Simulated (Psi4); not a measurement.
# PBE0/def2-SVPD (core potential) run of WO3 (tungsten trioxide)

What is the energy change on altering one bond length of WO3 (tungsten trioxide) at PBE0/def2-SVPD (core potential)? 

The calculation is run with Psi4 1.11.

1 further run of the same task is left out (set aside as unsound or not needed).

### Step 1. The molecule

The species is WO3 (4 atoms), meant as a singlet with charge 0. SMILES: `[O]=[W](=[O])=[O]`. The shape is that of a PBE0-D4/def2-TZVP optimisation.

Bond lengths: O1–W2 1.716 Å, W2–O3 1.716 Å, W2–O4 1.716 Å. Angles: O1–W2–O3 107.5°, O1–W2–O4 107.5°, O3–W2–O4 107.5°.

### Step 2. The energy at PBE0/def2-SVPD (core potential)

o3w.json reads:

```json
{
 "schema_name": "qcschema_input",
 "schema_version": 1,
 "molecule": {
  "schema_name": "qcschema_molecule",
  "schema_version": 2,
  "symbols": ["O", "W", "O", "O"],
  "geometry": [-0.44880995, 0.50115537, 2.93852412, -0.69239565, -0.5361153, -0.12321014, 2.02521949, -2.16052388, -0.81995217, -0.77894511, 2.08153333, -2.03391223],
  "molecular_charge": 0,
  "molecular_multiplicity": 1,
  "fix_symmetry": "c1"
 },
 "driver": "energy",
 "model": {
  "method": "pbe0",
  "basis": "def2-SVPD"
 },
 "keywords": {
  "puream": true,
  "e_convergence": 1e-09,
  "d_convergence": 1e-08,
  "scf_type": "pk",
  "dft_radial_points": 99,
  "dft_spherical_points": 590
 }
}
```

The run is started by

```bash
$ psi4 --qcschema o3w.json -n 1 --memory 1600MB
```

stdout:

```text
[...]
    !!!  WARNING: ECP capability is in beta. Please check occupations closely.  !!!
[...]
  Running in c1 symmetry.
[...]
  Nuclear repulsion =  140.368928882041814
[...]
  Multiplicity = 1
[...]
  Nalpha       = 19
  Nbeta        = 19
[...]
    Number of basis functions: 104
[...]
   @RKS iter   1:  -291.17268593642115   -1.85123e-01   1.63650e-02 ADIIS/DIIS
[...]
   @RKS iter  14:  -292.41666989247238   -2.72848e-12   6.27500e-09 DIIS
[...]
    Orbital Energies [Eh]
    ---------------------
    Doubly Occupied:
       1A    -19.244036     2A    -19.244032     3A    -19.244023
       4A     -3.110428     5A     -1.760599     6A     -1.760590
       7A     -1.755490     8A     -0.958655     9A     -0.937433
      10A     -0.937423    11A     -0.457098    12A     -0.457093
      13A     -0.434289    14A     -0.431970    15A     -0.431954
      16A     -0.372203    17A     -0.340999    18A     -0.340997
      19A     -0.333522
[...]
  @RKS Final Energy:  -292.41666989247238
   => Energetics <=
    Nuclear Repulsion Energy =            140.3689288820418142
    One-Electron Energy =                -702.5972184377465055
    Two-Electron Energy =                 294.9621672025009502
    DFT Exchange-Correlation Energy =     -25.1505475392686435
    Empirical Dispersion Energy =           0.0000000000000000
    VV10 Nonlocal Energy =                  0.0000000000000000
    Total Energy =                       -292.4166698924723846
[...]
 Multipole Moments:
 ------------------------------------------------------------------------------------
     Multipole            Electronic (a.u.)      Nuclear  (a.u.)        Total (a.u.)
 ------------------------------------------------------------------------------------
 L = 1.  Multiply by 2.5417464519 to convert [e a0] to [Debye]
 Dipole X            :        -17.2839153           15.4639476           -1.8199676
 Dipole Y            :        -12.2085461           10.9229633           -1.2855828
 Dipole Z            :         -2.7313732            2.4438160           -0.2875572
 Magnitude           :                                                    2.2467075
[...]
```

The result, in JSON:

```text
{
 "driver": "energy",
 "model": {
  "method": "pbe0",
  "basis": "def2-SVPD"
 },
 "success": true,
 "return_result": -292.4166698924724,
 "properties": {
  "calcinfo_nbasis": 104,
  "calcinfo_nmo": 104,
  "calcinfo_nalpha": 19,
  "calcinfo_nbeta": 19,
  "calcinfo_natom": 4,
  "nuclear_repulsion_energy": 140.3689288820418,
  "return_energy": -292.4166698924724,
  "scf_one_electron_energy": -702.5972184377465,
  "scf_two_electron_energy": 294.96216720250095,
  "scf_xc_energy": -25.150547539268644,
  "scf_dipole_moment": [-1.819967637181966, -1.2855827743204422, -0.28755719309137495],
  "scf_total_energy": -292.4166698924724,
  "scf_iterations": 14
 }
}
```

It took 17 s on 1 thread of Intel Xeon 6975P-C (Granite Rapids), shared host; peak memory 0.65 GiB.

### Step 3. The distorted shape: energy and gradient at PBE0/def2-SVPD (core potential)

job.py reads:

```python
import psi4

psi4.set_memory('1600 MB')
psi4.set_num_threads(1)
psi4.set_output_file('run.log', False)

geom = psi4.geometry("""
0 1
O     -0.668958     0.523097     1.665617
W     -0.797858    -0.025803     0.045417
O      1.071700    -1.143300    -0.433900
O     -0.843658     1.359397    -0.965683
symmetry c1
""")

psi4.set_options({
    'puream': True,
    'e_convergence': 1e-09,
    'd_convergence': 1e-08,
    'scf_type': 'pk',
    'dft_radial_points': 99,
    'dft_spherical_points': 590,
})

E, wfn = psi4.gradient("pbe0/def2-SVPD", molecule=geom, return_wfn=True)
psi4.oeprop(wfn, "QUADRUPOLE", "WIBERG_LOWDIN_INDICES", "LOWDIN_CHARGES")
print('gradient / Eh bohr^-1')
print(E.np.round(6))
print(f'energy = {wfn.energy():.10f} Eh')
```

The run is started by

```bash
$ python job.py
```

run.log, cut to the lines that bear on the results:

```text
[...]
    !!!  WARNING: ECP capability is in beta. Please check occupations closely.  !!!
[...]
  Running in c1 symmetry.
[...]
  Nuclear repulsion =  129.105406971355535
[...]
  Multiplicity = 1
[...]
  Nalpha       = 19
  Nbeta        = 19
[...]
    Number of basis functions: 104
[...]
   @RKS iter   1:  -290.75456934835904    2.20072e-01   1.69457e-02 DIIS/ADIIS
[...]
   @RKS iter  21:  -292.30510265657779   -1.05160e-11   6.10054e-09 DIIS
[...]
  @RKS Final Energy:  -292.30510265657779
   => Energetics <=
    Nuclear Repulsion Energy =            129.1054069713555350
    One-Electron Energy =                -679.6577512274850505
    Two-Electron Energy =                 283.2174856409522476
    DFT Exchange-Correlation Energy =     -24.9702440414004663
    Empirical Dispersion Energy =           0.0000000000000000
    VV10 Nonlocal Energy =                  0.0000000000000000
    Total Energy =                       -292.3051026565777875
[...]
  -Total Gradient:
     Atom            X                  Y                   Z
    ------   -----------------  -----------------  -----------------
       1        0.004009517256     0.004613742311     0.023983645589
       2       -0.127780259052     0.048688282101     0.024018463556
       3        0.122517808078    -0.070993727833    -0.030701144276
       4        0.001272935125     0.017767368873    -0.017278276897
[...]
 Multipole Moments:
 ------------------------------------------------------------------------------------
     Multipole            Electronic (a.u.)      Nuclear  (a.u.)        Total (a.u.)
 ------------------------------------------------------------------------------------
 L = 1.  Multiply by 2.5417464519 to convert [e a0] to [Debye]
 Dipole X            :        -22.1359540           19.8499876           -2.2859664
 Dipole Y            :         -8.9742590            8.3012793           -0.6729797
 Dipole Z            :         -1.3812512            1.3193252           -0.0619260
 Magnitude           :                                                    2.3837741
 L = 2.  Multiply by 1.3450342976 to convert [e a0^2] to [Debye ang]
 Quadrupole XX       :       -119.2906944           87.8253907          -31.4653036
 Quadrupole XY       :         69.7214079          -64.7311666            4.9902412
[...]
```

Standard output:

```text
gradient / Eh bohr^-1
[[ 0.00401   0.004614  0.023984]
 [-0.12778   0.048688  0.024018]
 [ 0.122518 -0.070994 -0.030701]
 [ 0.001273  0.017767 -0.017278]]
energy = -292.3051026566 Eh
```

It took 29 s on 1 thread of Intel Xeon 6975P-C (Granite Rapids), shared host; peak memory 0.64 GiB.

### Step 4. Outcome

Level: PBE0/def2-SVPD (core potential).

| quantity | value |
| --- | --- |
| first shape: total energy | -292.41667 Eh |
| first shape: dipole moment | 5.71 D |
| first shape: HOMO energy | -9.08 eV |
| first shape: LUMO energy | -4.89 eV |
| first shape: HOMO–LUMO gap | 4.18 eV |
| distorted shape: total energy | -292.30510 Eh |
| distorted shape: dipole moment | 6.06 D |
| distorted shape: HOMO energy | -8.00 eV |
| distorted shape: LUMO energy | -5.48 eV |
| distorted shape: HOMO–LUMO gap | 2.52 eV |
| distorted shape: largest force on an atom | 7.451 eV/Å |
| energy change with the W2–O3 bond stretched from 1.716 to 2.230 Å | 3.036 eV |

In words: With the W2–O3 bond stretched from 1.716 to 2.230 Å the energy rises by 3.04 eV (293 kJ/mol). The first shape isn't relaxed at this level, so the change isn't measured from a minimum.
